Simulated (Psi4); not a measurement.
# PBE/def2-TZVP (density fitting) run of C3F6 (hexafluoropropylene)

Aim: the vertical ionisation energy of C3F6 (hexafluoropropylene) at PBE/def2-TZVP (density fitting), from 2 runs. Input form: a Python script.

The results are computed with Psi4 1.11.

### 1 The structure to begin with

C3F6: 9 atoms, total charge 0, spin state singlet. As SMILES, `FC(F)=C(F)C(F)(F)F`. The coordinates come from a PBE0-D4/def2-TZVP relaxation.

Bond lengths: F1–C2 1.301 Å, C2–F3 1.303 Å, C2–C4 1.326 Å, C4–F5 1.331 Å, C4–C6 1.496 Å, C6–F7 1.336 Å, C6–F8 1.336 Å, C6–F9 1.328 Å. Some angles: F1–C2–F3 112.0°, F1–C2–C4 125.6°, F3–C2–C4 122.4°, C2–C4–F5 119.2°, C2–C4–C6 127.4°, F5–C4–C6 113.4°, C4–C6–F7 110.5°, C4–C6–F8 110.5°, C4–C6–F9 111.9°, F7–C6–F8 107.1°.

### 2 A single-point energy at PBE/def2-TZVP (density fitting)

Input file calc.py:

```python
import psi4

psi4.set_memory(2200000000)
psi4.set_num_threads(1)
psi4.core.set_output_file('psi4.out', False)

m = psi4.geometry("""
0 1
F      2.023520    -0.271130     0.593250
C      1.311770    -0.079850    -0.478440
F      2.048190    -0.035240    -1.552840
C     -0.006940     0.057990    -0.514960
F     -0.607110     0.248910    -1.687470
C     -0.955770     0.025720     0.641250
F     -1.850240    -0.954150     0.485310
F     -1.637730     1.171760     0.718770
F     -0.325700    -0.164010     1.795120
symmetry c1
""")

psi4.set_options({
    'basis': 'def2-TZVP',
    'puream': True,
    'e_convergence': 1e-09,
    'd_convergence': 1e-08,
    'scf_type': 'df',
    'dft_radial_points': 99,
    'dft_spherical_points': 590,
})

energy_value, wavefunction = psi4.energy("pbe", molecule=m, return_wfn=True)
psi4.oeprop(wavefunction, "MAYER_INDICES", "MULLIKEN_CHARGES", "DIPOLE", title="PBE")
print('E =', round(energy_value, 9))
```

Started as:

```bash
$ python calc.py
```

psi4.out:

```text
[...]
  Running in c1 symmetry.
[...]
  Nuclear repulsion =  512.614789638362709
[...]
  Multiplicity = 1
[...]
  Nalpha       = 36
  Nbeta        = 36
[...]
    Number of basis functions: 279
[...]
   @DF-RKS iter   1:  -712.75584945688411    1.73946e-01   2.63276e-03 DIIS/ADIIS
[...]
   @DF-RKS iter  13:  -712.95783470734580   -1.36424e-12   6.83483e-09 DIIS
[...]
  @DF-RKS Final Energy:  -712.95783470734580
   => Energetics <=
    Nuclear Repulsion Energy =            512.6147896383627085
    One-Electron Energy =               -2008.6414169452716578
    Two-Electron Energy =                 861.4646428569226373
    DFT Exchange-Correlation Energy =     -78.3958502573594558
    Empirical Dispersion Energy =           0.0000000000000000
    VV10 Nonlocal Energy =                  0.0000000000000000
    Total Energy =                       -712.9578347073457962
[...]
 Multipole Moments:
 ------------------------------------------------------------------------------------
     Multipole            Electronic (a.u.)      Nuclear  (a.u.)        Total (a.u.)
 ------------------------------------------------------------------------------------
 L = 1.  Multiply by 2.5417464519 to convert [e a0] to [Debye]
 Dipole X            :          0.1794829            0.2371042            0.4165871
 Dipole Y            :         -0.0367566            0.0026219           -0.0341347
 Dipole Z            :          0.1670927           -0.2391986           -0.0721059
 Magnitude           :                                                    0.4241571
[...]
  Mulliken Charges: (a.u.)
   Center  Symbol    Alpha    Beta     Spin     Total
       1     F     4.54617  4.54617  0.00000 -0.09234
       2     C     2.84930  2.84930  0.00000  0.30139
       3     F     4.54916  4.54916  0.00000 -0.09831
       4     C     2.99931  2.99931  0.00000  0.00138
       5     F     4.56749  4.56749  0.00000 -0.13499
       6     C     2.81262  2.81262  0.00000  0.37477
       7     F     4.55892  4.55892  0.00000 -0.11784
       8     F     4.55891  4.55891  0.00000 -0.11782
       9     F     4.55812  4.55812  0.00000 -0.11623
   Total alpha = 36.00000, Total beta = 36.00000, Total charge = -0.00000
[...]
```

On the terminal:

```text
E = -712.957834707
```

Wall time 56 s (1 thread of Intel Xeon Platinum 8488C (Sapphire Rapids), shared host); peak memory 1.5 GiB.

### 3 The doublet cation: energy and gradient at UPBE/def2-TZVP (density fitting)

Input file c3f6.py:

```python
import psi4

psi4.set_memory('2200 MB')
psi4.set_num_threads(1)
psi4.set_output_file('c3f6.out', False)

m = psi4.geometry("""
1 2
F
C 1 1.300652
F 2 1.303319 1 112.02881
C 2 1.326397 1 125.59299 3 179.99741
F 4 1.330952 2 119.17521 1 -179.98819
C 4 1.496042 2 127.37511 1 -0.00305
F 6 1.335866 4 110.5039 2 -120.70424
F 6 1.335847 7 107.11166 4 120.41401
F 6 1.328308 8 108.31767 7 -116.63255
symmetry c1
no_reorient
no_com
""")

options = {'basis': 'def2-TZVP', 'reference': 'uks', 'puream': True, 'e_convergence': 1e-09, 'd_convergence': 1e-08, 'scf_type': 'df', 'dft_radial_points': 99, 'dft_spherical_points': 590, 'maxiter': 100}
psi4.set_options(options)

result, w = psi4.gradient("pbe", molecule=m, return_wfn=True)
psi4.oeprop(w, "DIPOLE", "MULLIKEN_CHARGES", "WIBERG_LOWDIN_INDICES")
print('gradient / Eh bohr^-1')
print(result.np.round(6))
print(f'energy = {w.energy():.10f} Eh')
for k, v in sorted(psi4.core.scalar_variables().items()):
    print(f'{k:45s} {v:18.10f}')
```

Started as:

```bash
$ python c3f6.py
```

c3f6.out:

```text
[...]
  Running in c1 symmetry.
[...]
  Nuclear repulsion =  512.614799859788945
[...]
  Multiplicity = 2
[...]
  Nalpha       = 36
  Nbeta        = 35
[...]
    Number of basis functions: 279
[...]
   @DF-UKS iter   1:  -712.46947601545514    4.60320e-01   2.00960e-03 ADIIS/DIIS
[...]
   @DF-UKS iter  17:  -712.57519424355826   -2.75122e-11   4.33676e-09 DIIS
[...]
   @S^2 Observed:                7.516104771E-01
[...]
  @DF-UKS Final Energy:  -712.57519424355826
   => Energetics <=
    Nuclear Repulsion Energy =            512.6147998597889455
    One-Electron Energy =               -1991.1895563173140999
    Two-Electron Energy =                 843.9634130794349858
    DFT Exchange-Correlation Energy =     -77.9638508654680749
    Empirical Dispersion Energy =           0.0000000000000000
    VV10 Nonlocal Energy =                  0.0000000000000000
    Total Energy =                       -712.5751942435582578
  UHF NO Occupations:
  HONO-2 :   34  A 1.9997463
  HONO-1 :   35  A 1.9997402
[...]
  -Total Gradient:
     Atom            X                  Y                   Z
    ------   -----------------  -----------------  -----------------
       1       -0.000000363002    -0.009647091411    -0.025693564586
       2        0.000002696172     0.112478186042     0.070529564600
       3        0.000000858601    -0.023956221092     0.001100655702
       4       -0.000032679830    -0.062986639160    -0.089089895521
       5        0.000007394226     0.004173209843     0.033033778503
       6        0.000023946746    -0.048302252503     0.012546504224
       7       -0.008925825231     0.009773271539    -0.006150064773
       8        0.008899248486     0.009749113962    -0.006170722859
       9        0.000024703733     0.008750902302     0.009892311405
[...]
 Multipole Moments:
 ------------------------------------------------------------------------------------
     Multipole            Electronic (a.u.)      Nuclear  (a.u.)        Total (a.u.)
 ------------------------------------------------------------------------------------
 L = 1.  Multiply by 2.5417464519 to convert [e a0] to [Debye]
 Dipole X            :          0.0000285           -0.0001128           -0.0000844
 Dipole Y            :         -1.1163022           -0.3299307           -1.4462329
 Dipole Z            :         -0.0444552            0.0677272            0.0232720
 Magnitude           :                                                    1.4464201
[...]
```

Standard output:

```text
gradient / Eh bohr^-1
[[-0.00000e+00 -9.64700e-03 -2.56940e-02]
 [ 3.00000e-06  1.12478e-01  7.05300e-02]
 [ 1.00000e-06 -2.39560e-02  1.10100e-03]
 [-3.30000e-05 -6.29870e-02 -8.90900e-02]
 [ 7.00000e-06  4.17300e-03  3.30340e-02]
 [ 2.40000e-05 -4.83020e-02  1.25470e-02]
 [-8.92600e-03  9.77300e-03 -6.15000e-03]
 [ 8.89900e-03  9.74900e-03 -6.17100e-03]
 [ 2.50000e-05  8.75100e-03  9.89200e-03]]
energy = -712.5751942436 Eh
CURRENT ENERGY                                   -712.5751942436
CURRENT REFERENCE ENERGY                         -712.5751942436
DD SOLVATION ENERGY                                 0.0000000000
DFT FUNCTIONAL TOTAL ENERGY                      -712.5751942436
DFT TOTAL ENERGY                                 -712.5751942436
DFT VV10 ENERGY                                     0.0000000000
DFT XC ENERGY                                     -77.9638508655
GRID ELECTRONS ALPHA                               36.0000000230
GRID ELECTRONS BETA                                35.0000000077
GRID ELECTRONS TOTAL                               71.0000000308
NUCLEAR REPULSION ENERGY                          512.6147998598
ONE-ELECTRON ENERGY                             -1991.1895563173
PCM POLARIZATION ENERGY                             0.0000000000
PE ENERGY                                           0.0000000000
SCF ITERATION ENERGY                             -712.5751942436
SCF ITERATIONS                                     17.0000000000
SCF TOTAL ENERGY                                 -712.5751942436
TWO-ELECTRON ENERGY                               843.9634130794
XC GRID RADIAL POINTS                              99.0000000000
XC GRID SPHERICAL POINTS                          590.0000000000
XC GRID TOTAL POINTS                           498616.0000000000
```

Run time: 2.4 min. Hardware: 1 thread of Intel Xeon Platinum 8488C (Sapphire Rapids), shared host; peak memory 1.5 GiB.

### 4 Results

At PBE/def2-TZVP (density fitting):

| quantity | value |
| --- | --- |
| singlet C3F6: total energy | -712.95783 Eh |
| singlet C3F6: dipole moment | 1.08 D |
| singlet C3F6: HOMO energy | -6.82 eV |
| singlet C3F6: LUMO energy | -1.41 eV |
| singlet C3F6: HOMO–LUMO gap | 5.40 eV |
| doublet cation: total energy | -712.57519 Eh |
| doublet cation: HOMO energy (highest over α and β) | -14.97 eV |
| doublet cation: LUMO energy (lowest over α and β) | -13.95 eV |
| doublet cation: ⟨S²⟩ | 0.752 |
| doublet cation: largest force on an atom | 6.827 eV/Å |
| vertical ionisation energy (to the doublet cation) | 10.412 eV |

**Reading.** Removing an electron at fixed nuclei costs 10.41 eV (240 kcal/mol). The negative HOMO energy of the first species, 6.82 eV, lies 3.59 eV below that difference. Mulliken charges (doublet cation) run from -0.06 on F9 to +0.43 on C2; they depend strongly on the basis.
